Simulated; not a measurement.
# PC2: from a guess to a relaxed structure, part 3 of 4

Aim: relax a trial structure of PC2 and see where it ends.

DFT PBE, scalar-relativistic, plane waves, PAW.

### 6 Relaxation on the finer mesh

The end of the coarse run is made exact in the group found at a tolerance of 0.06 Å and reduced to its primitive cell.

File input.yaml:

```yaml
crystal:
  lattice:
    - [3.7329723939, 0.0, 0.0]
    - [-1.866486197, 3.2328489248, 0.0]
    - [0.0, 0.0, 4.113743227]
  atoms:
    - { symbol: P, position: [0.3333333333, 0.6666666667, 0.75] }
    - { symbol: P, position: [0.6666666667, 0.3333333333, 0.25] }
    - { symbol: C, position: [0.0, 0.0, 0.0] }
    - { symbol: C, position: [0.0, 0.0, 0.5] }
    - { symbol: C, position: [0.3333333333, 0.6666666667, 0.25] }
    - { symbol: C, position: [0.6666666667, 0.3333333333, 0.75] }
basis:
  ecutwfc: 420
kpoints:
  mp_grid: { grid: [12, 12, 10] }
hamiltonian:
  xc: pbe
scf:
  occupations: { method: gaussian, width: 0.1 }
output:
  forces: true
  stress: true
  eigenvalues: true
relax:
  adjacent_minimum: "off"
  f_tol: 0.01
  max_steps: 80
  cell: { stress_tol: 0.05 }
```

The run is started by

```bash
> dft run input.yaml --threads 1 --pin off --max-ram 2560MiB --backend cpu --events-out ev --progress --plain --runs-dir out
```

Output:

```text
Warning: RAYON_NUM_THREADS=1 ignored (pool sized by the plan → 1); use --threads N
Engine: dft, aarch64-unknown-linux-gnu
Pseudopotentials: kind: paw
Pseudopotential: P, paw, valence charge 5, recommended cutoff 420 eV (normal), P.paw
Pseudopotential: C, paw, valence charge 4, recommended cutoff 420 eV (normal), C.paw
Functional definition: PBE
  parameter kappa = 0.804
  parameter beta = 0.06672455060314922
  exchange = pbe_x(kappa = kappa, mu = beta*pi^2/3)
  correlation = pbe_c(beta = beta)
Crystal: 6 atoms, lattice volume = 49.645 Å³
Basis set: ecut = 420 eV, 973 PW (Γ), exchange–correlation on 50×50×60 points (8 copies of the dense FFT grid, shifted against one another)
Bands: 19, of which v1, the nominal top of the filled ones, is band 13 counted from 1 (12 counted from 0)
Symmetry: 24 space group operations
Space group: P63/mmc (ITA 194), of the structure as read, at distance tolerance 3.7e-5 Å
k-points: 114 of 1440
Non-local potential: P, projectors of the file, l = 0: 2, l = 1: 2, l = 2: 2
Non-local potential: C, projectors of the file, l = 0: 2, l = 1: 2, l = 2: 1
PAW form: soft (Blöchl's): semilocal exchange-correlation on the pseudo side does not see the compensation charge
PAW one-centre angular grid: P, 110 points (default); XC on 64 Gauss nodes
PAW one-centre angular grid: C, 110 points (default); XC on 64 Gauss nodes
Initial density: superposition of atomic densities (neutral atoms: chi_scale 0, normalization atom), corrected by the library's trained network
Initial wavefunctions: pseudopotential atomic-orbital guess
Functional: x = pbe(κ = 0.804, μ = 0.2195149727645171), c = pbe(β = 0.06672455060314922)
SCF iter   1: F=—  HF=-2498.303907 eV  |F-HF|=—  |Δ(HF+E_count)|=         —  Δρ=7.90e-3  dr2=3.01e-2  ethr=1.77e-3  ⟨swp⟩=5.9  Hψ=11579  notcnv=0
preconditioner: auto → none  [metal: Δε(μ)=0.001 eV  Ē_g=9.983 eV  σ=0.100 eV  W_gap=0.00  n_scr=8 (ndim 8)  ℏωp=26.9 eV  f_vac=0.000  D(μ)=2.43/eV (n_scr^D=20)  sad-step TF]
SCF iter   2: F=—  HF=-2498.301464 eV  |F-HF|=—  |Δ(HF+E_count)|=   2.44e-3  Δρ=5.09e-3  dr2=1.50e-2  ethr=1.16e-4  ⟨swp⟩=1.0  Hψ=3078  notcnv=0
SCF iter   3: F=—  HF=-2498.299427 eV  |F-HF|=—  |Δ(HF+E_count)|=   2.04e-3  Δρ=7.86e-4  dr2=3.12e-4  ethr=5.77e-5  ⟨swp⟩=2.5  Hψ=2983  notcnv=0
SCF iter   4: F=—  HF=-2498.299350 eV  |F-HF|=—  |Δ(HF+E_count)|=   7.65e-5  Δρ=1.91e-4  dr2=5.27e-6  ethr=1.20e-6  ⟨swp⟩=2.1  Hψ=3309  notcnv=0
SCF iter   5: F=—  HF=-2498.299354 eV  |F-HF|=—  |Δ(HF+E_count)|=   3.20e-6  Δρ=3.82e-5  dr2=3.14e-7  ethr=2.03e-8  ⟨swp⟩=2.4  Hψ=3580  notcnv=0
SCF iter   6: F=-2498.299354 eV  HF=-2498.299354 eV  |F-HF|=1.19e-9  |Δ(HF+E_count)|=   1.51e-7  Δρ=3.63e-6  dr2=4.40e-9  ethr=3.85e-10  ⟨swp⟩=6.4  Hψ=9187  notcnv=0
SCF 1 converged in 6 iterations: F = -2498.299354 eV  dr2 = 4.40e-9
relax step   1: F+E_penalty+E_count = -2498.29935382 eV  Δ(F+E_penalty+E_count) = +0.000e0 eV  max|allowed force component| = 6.322e-17 eV/Å  Δτ_max = 0.0000 Å  P = +0.663 GPa  Ω = 49.645 Å³  (6 SCF iters, dr2 threshold 1.00e-7 eV, accepted)
Crystal: 6 atoms, lattice volume = 49.899 Å³
Basis set: ecut = 420 eV, 985 PW (Γ), exchange–correlation on 50×50×60 points (8 copies of the dense FFT grid, shifted against one another)
Initial density: handed on by an earlier stage of this run
Initial wavefunctions: those handed on with the density
iter 1 solved again at ethr=1.77e-5 eV; its pass at ethr=3.10e-3 eV (dr2=4.60e-3 eV) is discarded
SCF iter   1: F=—  HF=-2498.352147 eV  |F-HF|=—  |Δ(HF+E_count)|=         —  Δρ=3.02e-3  dr2=4.75e-3  ethr=1.77e-5  ⟨swp⟩=1.1  Hψ=13566  notcnv=0
preconditioner: auto → none  [metal: Δε(μ)=0.027 eV  Ē_g=9.949 eV  σ=0.100 eV  W_gap=0.15  n_scr=8 (ndim 8)  ℏωp=26.8 eV  f_vac=0.000  D(μ)=2.51/eV (n_scr^D=20)]
SCF iter   2: F=—  HF=-2498.351147 eV  |F-HF|=—  |Δ(HF+E_count)|=   1.00e-3  Δρ=1.14e-3  dr2=6.46e-4  ethr=1.77e-5  ⟨swp⟩=1.0  Hψ=2166  notcnv=0
SCF iter   3: F=—  HF=-2498.350988 eV  |F-HF|=—  |Δ(HF+E_count)|=   1.59e-4  Δρ=8.48e-5  dr2=2.26e-6  ethr=2.48e-6  ⟨swp⟩=2.1  Hψ=3028  notcnv=0
SCF iter   4: F=—  HF=-2498.350978 eV  |F-HF|=—  |Δ(HF+E_count)|=   9.52e-6  Δρ=2.27e-5  dr2=1.03e-7  ethr=8.69e-9  ⟨swp⟩=2.5  Hψ=3563  notcnv=0
iter 5 did not close the SCF: its close was put off for the readings that it lacked (scf_convergence_deferred on its scf_iter line)
SCF iter   5: F=-2498.350978 eV  HF=-2498.350978 eV  |F-HF|=2.20e-9  |Δ(HF+E_count)|=   5.98e-8  Δρ=3.07e-6  dr2=3.73e-9  ethr=3.95e-10  ⟨swp⟩=2.6  Hψ=3768  notcnv=0
SCF iter   6: F=-2498.350978 eV  HF=-2498.350978 eV  |F-HF|=2.50e-11  |Δ(HF+E_count)|=  2.27e-10  Δρ=5.03e-7  dr2=7.76e-11  ethr=1.43e-11  ⟨swp⟩=1.1  Hψ=6235  notcnv=0
the search or the solves at the SCF's close seem to have found levels that the self-consistency loop had missed (the run counts 1). By its estimate they hold under 1e-12 electrons; where the run keeps them, the occupations were computed again with them
SCF 2 converged in 6 iterations: F = -2498.350978 eV  dr2 = 7.76e-11
relax step   2: F+E_penalty+E_count = -2498.35097847 eV  Δ(F+E_penalty+E_count) = -5.162e-2 eV  max|allowed force component| = 7.247e-17 eV/Å  Δτ_max = 0.0000 Å  P = -0.137 GPa  Ω = 49.899 Å³  energy of the carried Pulay correction = -6.192e-4 eV  (6 SCF iters, dr2 threshold 6.00e-7 eV, accepted)
Crystal: 6 atoms, lattice volume = 49.280 Å³
Basis set: ecut = 420 eV, 961 PW (Γ), exchange–correlation on 50×50×60 points (8 copies of the dense FFT grid, shifted against one another)
iter 1 solved again at ethr=4.38e-4 eV; its pass at ethr=3.10e-3 eV (dr2=1.14e-1 eV) is discarded
SCF iter   1: F=—  HF=-2498.544741 eV  |F-HF|=—  |Δ(HF+E_count)|=         —  Δρ=1.47e-2  dr2=1.17e-1  ethr=4.38e-4  ⟨swp⟩=1.0  Hψ=15354  notcnv=0
preconditioner: auto → none  [metal: Δε(μ)=0.034 eV  Ē_g=10.093 eV  σ=0.100 eV  W_gap=0.19  n_scr=8 (ndim 8)  ℏωp=27.0 eV  f_vac=0.000  D(μ)=2.49/eV (n_scr^D=20)]
SCF iter   2: F=—  HF=-2498.519832 eV  |F-HF|=—  |Δ(HF+E_count)|=   2.49e-2  Δρ=5.42e-3  dr2=1.65e-2  ethr=4.38e-4  ⟨swp⟩=1.0  Hψ=2166  notcnv=0
SCF iter   3: F=—  HF=-2498.515808 eV  |F-HF|=—  |Δ(HF+E_count)|=   4.02e-3  Δρ=6.26e-4  dr2=1.73e-4  ethr=6.33e-5  ⟨swp⟩=2.1  Hψ=3188  notcnv=0
SCF iter   4: F=—  HF=-2498.515770 eV  |F-HF|=—  |Δ(HF+E_count)|=   3.79e-5  Δρ=1.94e-4  dr2=7.57e-6  ethr=6.67e-7  ⟨swp⟩=2.5  Hψ=3526  notcnv=0
iter 5 did not close the SCF: its close was put off for the readings that it lacked (scf_convergence_deferred on its scf_iter line)
SCF iter   5: F=-2498.515773 eV  HF=-2498.515773 eV  |F-HF|=6.55e-8  |Δ(HF+E_count)|=   3.15e-6  Δρ=1.90e-5  dr2=1.23e-7  ethr=2.91e-8  ⟨swp⟩=2.3  Hψ=3694  notcnv=0
SCF iter   6: F=-2498.515773 eV  HF=-2498.515773 eV  |F-HF|=1.68e-9  |Δ(HF+E_count)|=   3.98e-9  Δρ=4.25e-6  dr2=5.15e-9  ethr=4.75e-10  ⟨swp⟩=2.1  Hψ=7255  notcnv=0
SCF 3 converged in 6 iterations: F = -2498.515773 eV  dr2 = 5.15e-9
relax step   3: F+E_penalty+E_count = -2498.51577341 eV  Δ(F+E_penalty+E_count) = -1.648e-1 eV  max|allowed force component| = 5.551e-17 eV/Å  Δτ_max = 0.0000 Å  P = +4.189 GPa  Ω = 49.280 Å³  energy of the carried Pulay correction = +6.855e-4 eV  (6 SCF iters, dr2 threshold 6.00e-7 eV, accepted)
[... from here on, the SCF cycles and remarks between the steps are left out ...]
relax step   4: F+E_penalty+E_count = -2498.71246687 eV  Δ(F+E_penalty+E_count) = -1.967e-1 eV  max|allowed force component| = 3.200e-17 eV/Å  Δτ_max = 0.0000 Å  P = +5.400 GPa  Ω = 49.921 Å³  energy of the carried Pulay correction = -9.593e-4 eV  (6 SCF iters, dr2 threshold 6.00e-7 eV, accepted)
relax step   5: F+E_penalty+E_count = -2498.69189722 eV  Δ(F+E_penalty+E_count) = +2.057e-2 eV  max|allowed force component| = 6.476e-17 eV/Å  Δτ_max = 0.0000 Å  P = -6.260 GPa  Ω = 53.567 Å³  energy of the carried Pulay correction = -9.095e-3 eV  (6 SCF iters, dr2 threshold 6.00e-7 eV, rejected (line search))
relax step   6: F+E_penalty+E_count = -2498.73726180 eV  Δ(F+E_penalty+E_count) = -2.479e-2 eV  max|allowed force component| = 9.252e-17 eV/Å  Δτ_max = 0.0000 Å  P = +0.392 GPa  Ω = 51.423 Å³  energy of the carried Pulay correction = -4.392e-3 eV  (6 SCF iters, accepted)
relax step   7: F+E_penalty+E_count = -2498.74270146 eV  Δ(F+E_penalty+E_count) = -5.440e-3 eV  max|allowed force component| = 1.820e-16 eV/Å  Δτ_max = 0.0000 Å  P = -0.328 GPa  Ω = 51.841 Å³  energy of the carried Pulay correction = -5.348e-3 eV  (6 SCF iters, dr2 threshold 6.00e-7 eV, accepted)
relax step   8: F+E_penalty+E_count = -2498.75140107 eV  Δ(F+E_penalty+E_count) = -8.700e-3 eV  max|allowed force component| = 2.155e-16 eV/Å  Δτ_max = 0.0000 Å  P = -0.398 GPa  Ω = 52.107 Å³  energy of the carried Pulay correction = -5.964e-3 eV  (6 SCF iters, dr2 threshold 6.00e-7 eV, accepted)
relax step   9: F+E_penalty+E_count = -2498.77616156 eV  Δ(F+E_penalty+E_count) = -2.476e-2 eV  max|allowed force component| = 5.956e-17 eV/Å  Δτ_max = 0.0000 Å  P = +1.374 GPa  Ω = 52.431 Å³  energy of the carried Pulay correction = -6.748e-3 eV  (6 SCF iters, dr2 threshold 6.00e-7 eV, accepted)
relax step  10: F+E_penalty+E_count = -2498.77691586 eV  Δ(F+E_penalty+E_count) = -7.543e-4 eV  max|allowed force component| = 7.710e-17 eV/Å  Δτ_max = 0.0000 Å  P = -0.115 GPa  Ω = 52.684 Å³  energy of the carried Pulay correction = -7.290e-3 eV  (6 SCF iters, dr2 threshold 6.00e-7 eV, accepted)
relax step  11: F+E_penalty+E_count = -2498.77638252 eV  Δ(F+E_penalty+E_count) = +5.333e-4 eV  max|allowed force component| = 1.843e-16 eV/Å  Δτ_max = 0.0000 Å  P = +0.094 GPa  Ω = 52.894 Å³  energy of the carried Pulay correction = -7.766e-3 eV  (6 SCF iters, dr2 threshold 6.00e-7 eV, rejected (line search))
relax step  12: F+E_penalty+E_count = -2498.77737989 eV  Δ(F+E_penalty+E_count) = -4.640e-4 eV  max|allowed force component| = 1.195e-16 eV/Å  Δτ_max = 0.0000 Å  P = -0.010 GPa  Ω = 52.782 Å³  energy of the carried Pulay correction = -7.512e-3 eV  (6 SCF iters, accepted)
relax step  13: F+E_penalty+E_count = -2498.83311340 eV  Δ(F+E_penalty+E_count) = -5.573e-2 eV  max|allowed force component| = 1.079e-16 eV/Å  Δτ_max = 0.0000 Å  P = +1.084 GPa  Ω = 52.782 Å³  stress off target by 1.71e0 GPa  SCF on the basis re-selected at this cell (its energy is not comparable with the rows above)  (6 SCF iters)
relax step  14: F+E_penalty+E_count = -2498.83685492 eV  Δ(F+E_penalty+E_count) = -3.742e-3 eV  max|allowed force component| = 9.252e-17 eV/Å  Δτ_max = 0.0000 Å  P = +0.048 GPa  Ω = 53.447 Å³  energy of the carried Pulay correction = -1.519e-3 eV  (6 SCF iters, dr2 threshold 6.00e-7 eV, accepted)
relax step  15: F+E_penalty+E_count = -2498.83711870 eV  Δ(F+E_penalty+E_count) = -2.638e-4 eV  max|allowed force component| = 1.133e-16 eV/Å  Δτ_max = 0.0000 Å  P = +0.009 GPa  Ω = 53.636 Å³  energy of the carried Pulay correction = -1.954e-3 eV  (6 SCF iters, dr2 threshold 6.00e-7 eV, accepted)
relax step  16: F+E_penalty+E_count = -2498.83936148 eV  Δ(F+E_penalty+E_count) = -2.243e-3 eV  max|allowed force component| = 1.542e-16 eV/Å  Δτ_max = 0.0000 Å  P = +0.066 GPa  Ω = 53.636 Å³  stress off target by 1.13e-1 GPa  SCF on the basis re-selected at this cell (its energy is not comparable with the rows above)  (8 SCF iters)
relax step  17: F+E_penalty+E_count = -2498.83925684 eV  Δ(F+E_penalty+E_count) = +1.046e-4 eV  max|allowed force component| = 1.449e-16 eV/Å  Δτ_max = 0.0000 Å  P = +0.003 GPa  Ω = 53.693 Å³  energy of the carried Pulay correction = -1.271e-4 eV  (6 SCF iters, dr2 threshold 3.19e-8 eV, accepted)
iter 1 solved again at ethr=4.32e-7 eV; its pass at ethr=3.10e-3 eV (dr2=1.12e-4 eV) is discarded
SCF iter   1: F=—  HF=-2498.839351 eV  |F-HF|=—  |Δ(HF+E_count)|=         —  Δρ=5.35e-6  dr2=2.71e-9  ethr=4.32e-7  ⟨swp⟩=3.1  Hψ=17772  notcnv=0
eigensolver tolerance schedule: the retry pair's looser diagonalisation over-reported the residual by 41485.63 of it (diagonalisation noise at an unbounded share of the residual, at the tolerance the schedule requests for it); recorded, not acted on — ethr = c·dr2/N_el stays at c = 1.0e-1
preconditioner: auto → none  [metal: Δε(μ)=0.025 eV  Ē_g=9.636 eV  σ=0.100 eV  W_gap=0.14  n_scr=8 (ndim 8)  ℏωp=25.8 eV  f_vac=0.000  D(μ)=1.89/eV (n_scr^D=20)]
SCF iter   2: F=—  HF=-2498.839376 eV  |F-HF|=—  |Δ(HF+E_count)|=   2.51e-5  Δρ=2.60e-6  dr2=4.63e-10  ethr=1.04e-11  ⟨swp⟩=3.3  Hψ=5035  notcnv=0
iter 3 did not close the SCF: its close was put off for the readings that it lacked (scf_convergence_deferred on its scf_iter line)
SCF iter   3: F=-2498.839376 eV  HF=-2498.839376 eV  |F-HF|=7.41e-11  |Δ(HF+E_count)|=   1.92e-9  Δρ=5.19e-7  dr2=2.33e-11  ethr=1.78e-12  ⟨swp⟩=2.0  Hψ=3576  notcnv=0
iter 4 did not close the SCF: its close was put off for the readings that it lacked (scf_convergence_deferred on its scf_iter line)
SCF iter   4: F=-2498.839376 eV  HF=-2498.839376 eV  |F-HF|=3.64e-12  |Δ(HF+E_count)|=  7.82e-11  Δρ=1.01e-7  dr2=8.96e-13  ethr=1.00e-12  ⟨swp⟩=1.0  Hψ=2166  notcnv=0
iter 5 did not close the SCF: its close was put off for the readings that it lacked (scf_convergence_deferred on its scf_iter line)
SCF iter   5: F=-2498.839376 eV  HF=-2498.839376 eV  |F-HF|=4.55e-13  |Δ(HF+E_count)|=  2.73e-12  Δρ=2.31e-8  dr2=7.03e-14  ethr=1.00e-12  ⟨swp⟩=1.0  Hψ=2166  notcnv=0
iter 6 did not close the SCF: its close was put off for the readings that it lacked (scf_convergence_deferred on its scf_iter line)
SCF iter   6: F=-2498.839376 eV  HF=-2498.839376 eV  |F-HF|=4.55e-13  |Δ(HF+E_count)|=  4.55e-13  Δρ=5.80e-9  dr2=5.92e-15  ethr=1.00e-12  ⟨swp⟩=1.0  Hψ=2166  notcnv=0
SCF iter   7: F=-2498.839376 eV  HF=-2498.839376 eV  |F-HF|=4.55e-13  |Δ(HF+E_count)|=  4.55e-13  Δρ=1.35e-9  dr2=4.02e-16  ethr=1.00e-12  ⟨swp⟩=1.4  Hψ=4982  notcnv=0
SCF 18 converged in 7 iterations: F = -2498.839376 eV  dr2 = 4.02e-16
relax step  18: F+E_penalty+E_count = -2498.83937579 eV  Δ(F+E_penalty+E_count) = -1.189e-4 eV  max|allowed force component| = 1.581e-16 eV/Å  Δτ_max = 0.0000 Å  P = +0.005 GPa  Ω = 53.693 Å³  stress off target by 3.50e-2 GPa  SCF on the basis re-selected at this cell (its energy is not comparable with the rows above)  (7 SCF iters)
basis re-selected at this cell: Δ(F+E_penalty+E_count) = -1.189e-4 eV, ΔP = +0.001 GPa vs the last step (what re-selecting the basis moved, of the pressure what is left beyond the Pulay correction that the steps carried, after the strain that the cell walked since its last selection, with what the two solves' SCF thresholds leave and, on support functions, any second-order correction that the steps lacked; it is no measure of the basis error at this ecutwfc). This SCF's stress stands 3.50e-2 GPa from its target on what of the cell is left free (relax.cell.stress_tol is 5.00e-2 GPa) and its largest allowed force component is 1.58e-16 eV/Å (relax.f_tol is 1.00e-2 eV/Å): within both
SCF converged after 7 iterations
Free energy (F): -2498.839376 eV
Harris-Foulkes:  -2498.839376 eV  (|F-HF|=4.55e-13)
Internal energy: -2498.829924 eV  (E = F + TS)
E sigma→0 (E₀):  -2498.834650 eV
Entropy (-TS):   -0.009451 eV (-1.575 meV/atom)
Fermi energy:    11.533244 eV
--- Per-component energies (eV) ---
  E_band       = 111.570783
  E_kinetic    = 478.756169
  E_local      = -259.632471  (includes V_loc(G=0)·N_el)
  E_nonlocal   = 175.883120
  E_hartree    = 53.918790
  E_xc         = -312.324499
  E_vxc        = -356.376405  (∫ρ·V_xc dr)
  E_paw        = -1530.007791  (= ΣΔE_a)
  E_vpaw       = -34.897234  (= ΣTr[D̂ρ^β])
  E_aug_tail   = 0.000024  (compensation charges beyond the density's cutoff)
  E_ewald      = -1105.423266
  E_smearing   = -0.009451  (= −TS)
  E_closure    = -0.000000  (closes the sum)
  Σ components = -2498.839376   (vs F -2498.839376, Δ=0.00e0)
--- Forces (eV/Å), atoms counted from 1 ---
  atom   1  P      0.00000000     0.00000000    -0.00000000
  atom   2  P     -0.00000000    -0.00000000     0.00000000
  atom   3  C     -0.00000000     0.00000000     0.00000000
  atom   4  C     -0.00000000    -0.00000000     0.00000000
  atom   5  C     -0.00000000    -0.00000000     0.00000000
  atom   6  C      0.00000000     0.00000000     0.00000000
  max |Σ_I F_I| component: 5.09e-17 eV/Å
--- Stress (GPa, compression-positive) ---
       -0.010512       0.000000      -0.000000
        0.000000      -0.010512      -0.000000
       -0.000000      -0.000000       0.035005
  P = ⅓ Tr σ = 0.0047 GPa (0.047 kbar)
--- Band table (eV; the first three rows and the last of 114) ---
  k-point 0: bands = ["-6.9316", "-0.3826", "0.1150", "2.1892", "3.4920", "4.6607", "4.6607", "5.1860", "5.1860", "5.6533", "8.3781", "9.2095", "12.3003", "12.7414", "12.7414", "13.5549", "13.5549", "15.8746", "15.8746"]
  k-point 1: bands = ["-6.8290", "-0.3080", "0.1951", "1.0413", "4.4209", "4.7670", "4.7670", "5.2926", "5.2926", "5.3248", "7.8236", "10.2757", "12.2191", "12.2191", "12.7166", "12.8773", "12.8773", "15.7821", "15.7821"]
  k-point 2: bands = ["-6.5214", "-0.6080", "0.0430", "0.4346", "4.5362", "4.6148", "5.0852", "5.0852", "5.6114", "5.6114", "8.4380", "11.0313", "11.0313", "11.5744", "11.5744", "11.8523", "13.7375", "15.8441", "15.8441"]
  k-point 113: bands = ["-1.7100", "-1.7100", "-1.5266", "-1.5266", "-0.8475", "-0.8475", "8.2418", "8.2418", "8.4725", "8.4725", "8.7914", "8.7914", "13.8110", "13.8110", "15.4484", "15.4484", "15.6469", "15.6469", "15.7205"]
--- Relaxed structure (15 steps of the walk, 13 accepted, 3 SCFs on fresh bases) ---
  F+E_penalty+E_count = -2498.83937579 eV   max|allowed force component| = 1.581e-16 eV/Å   (the final SCF, on the basis selected at the relaxed cell)
  cell:  # Å, volume = 53.6928 Å³
    - [4.182677353258586, 3.234514930848728e-11, 1.890947846522317e-33]
    - [-2.0913386766573048, 3.622304843739622, -9.737085590034777e-34]
    - [2.658677615621487e-33, -6.107772900752065e-34, 3.5438626063774907]
  atoms:
    - { symbol: P, position: [0.33333333333333337, 0.6666666666666666, 0.75] }
    - { symbol: P, position: [0.6666666666666667, 0.3333333333333333, 0.25] }
    - { symbol: C, position: [-3.775296110623505e-34, -1.1436405357445644e-34, -3.039851890350944e-35] }
    - { symbol: C, position: [-3.4374785671157716e-34, 5.799651191242221e-35, 0.5] }
    - { symbol: C, position: [0.33333333333333337, 0.6666666666666666, 0.25] }
    - { symbol: C, position: [0.6666666666666667, 0.3333333333333333, 0.75] }
```

It took 2.1 min on 1 thread of Arm Neoverse V2, shared host; peak memory 0.38 GiB.

The steps of the relaxation:

```csv
step,energy from step 1 (eV/cell),largest force component (eV/Å),pressure (GPa),volume (Å³)
1,0.0000,0.0000,0.66,49.65
2,-0.0516,0.0000,-0.14,49.90
3,-0.2164,0.0000,4.19,49.28
4,-0.4131,0.0000,5.40,49.92
5,-0.3925,0.0000,-6.26,53.57
6,-0.4379,0.0000,0.39,51.42
7,-0.4433,0.0000,-0.33,51.84
8,-0.4520,0.0000,-0.40,52.11
9,-0.4768,0.0000,1.37,52.43
10,-0.4776,0.0000,-0.11,52.68
11,-0.4770,0.0000,0.09,52.89
12,-0.4780,0.0000,-0.01,52.78
13,-0.5338,0.0000,1.08,52.78
14,-0.5375,0.0000,0.05,53.45
15,-0.5378,0.0000,0.01,53.64
16,-0.5400,0.0000,0.07,53.64
17,-0.5399,0.0000,0.00,53.69
18,-0.5400,0.0000,0.00,53.69
```

Step 1 is the start. Steps 13, 16, 18 each repeat the geometry before them on a plane-wave basis chosen anew, so the energy can jump there without any move. Steps 5, 11 were tried and not accepted.

|  | before | after | change |
| --- | --- | --- | --- |
| a (Å) | 3.733 | 4.183 | +12.0 % |
| b (Å) | 3.733 | 4.183 | +12.0 % |
| c (Å) | 4.114 | 3.544 | -13.9 % |
| volume (Å³/atom) | 8.27 | 8.95 | +8.2 % |
| shortest distance (Å) | 2.057 | 1.772 | -13.9 % |
| space group (0.01 Å) | P6_3/mmc | P6_3/mmc | same |


Forces and stress were held to the start's 24 operations: a distortion of lower symmetry was not tested.

### 7 Changed: xc pbesol, chi_scale 0.1, ecutwfc left out

File input.yaml:

```yaml
crystal:
  lattice:
    - [4.1826773533, 0.0, 0.0]
    - [-2.0913386767, 3.6223048437, 0.0]
    - [0.0, 0.0, 3.5438626064]
  atoms:
    - { symbol: P, position: [0.3333333333, 0.6666666667, 0.75] }
    - { symbol: P, position: [0.6666666667, 0.3333333333, 0.25] }
    - { symbol: C, position: [0.0, 0.0, 0.0] }
    - { symbol: C, position: [0.0, 0.0, 0.5] }
    - { symbol: C, position: [0.3333333333, 0.6666666667, 0.25] }
    - { symbol: C, position: [0.6666666667, 0.3333333333, 0.75] }
kpoints:
  mp_grid: { grid: [12, 12, 10] }
hamiltonian:
  xc: pbesol
scf:
  occupations: { method: gaussian, width: 0.1 }
  initial_density: { chi_scale: 0.1 }
output:
  forces: true
  eigenvalues: true
  stress: true
```

The run is started by

```bash
> dft run input.yaml --threads 1 --pin off --max-ram 2560MiB --backend cpu --events-out ev --progress --plain --runs-dir out
```

Output, cut to the lines that bear on the results:

```text
Warning: RAYON_NUM_THREADS=1 ignored (pool sized by the plan → 1); use --threads N
[...]
[... 3 set-up lines as earlier in the session ...]
Functional definition: PBEsol
[...]
Crystal: 6 atoms, lattice volume = 53.693 Å³
[...]
  atom   6  C     -0.00000000     0.00000000     0.00000000
[...]
--- Stress (GPa, compression-positive) ---
       -5.786979       0.000000       0.000000
       -0.000000      -5.786979       0.000000
        0.000000       0.000000      -5.048692
  P = ⅓ Tr σ = -5.5409 GPa (-55.409 kbar)
--- Band table (eV; the first three rows and the last of 114) ---
  k-point 0: bands = ["-6.9877", "-0.3779", "0.1242", "2.1272", "3.4232", "4.5689", "4.5689", "5.0779", "5.0779", "5.6216", "8.3564", "9.2462", "12.3198", "12.6929", "12.6929", "13.4962", "13.4962", "15.8407", "15.8407"]
[...]
```

It took 6.6 s on 1 thread of Arm Neoverse V2, shared host; peak memory 0.34 GiB.

| run | ending | energy change | pressure (GPa) | gap (eV) | force (eV/Å) | cycles | time |
| --- | --- | --- | --- | --- | --- | --- | --- |
| step 6 | converged | - | 0.0 | 0.00 | 0.00 | - | 2.1 min |
| variant | converged | not comparable | -5.5 | 0.00 | 0.00 | 6 | 6.6 s |

After a change of functional the difference of the totals has no physical meaning; the pressure goes from 0.0 to -5.5 GPa. At this fixed cell a lower pressure means that this functional prefers a smaller volume than the reference.

(Part 3 of 4 ends here.)
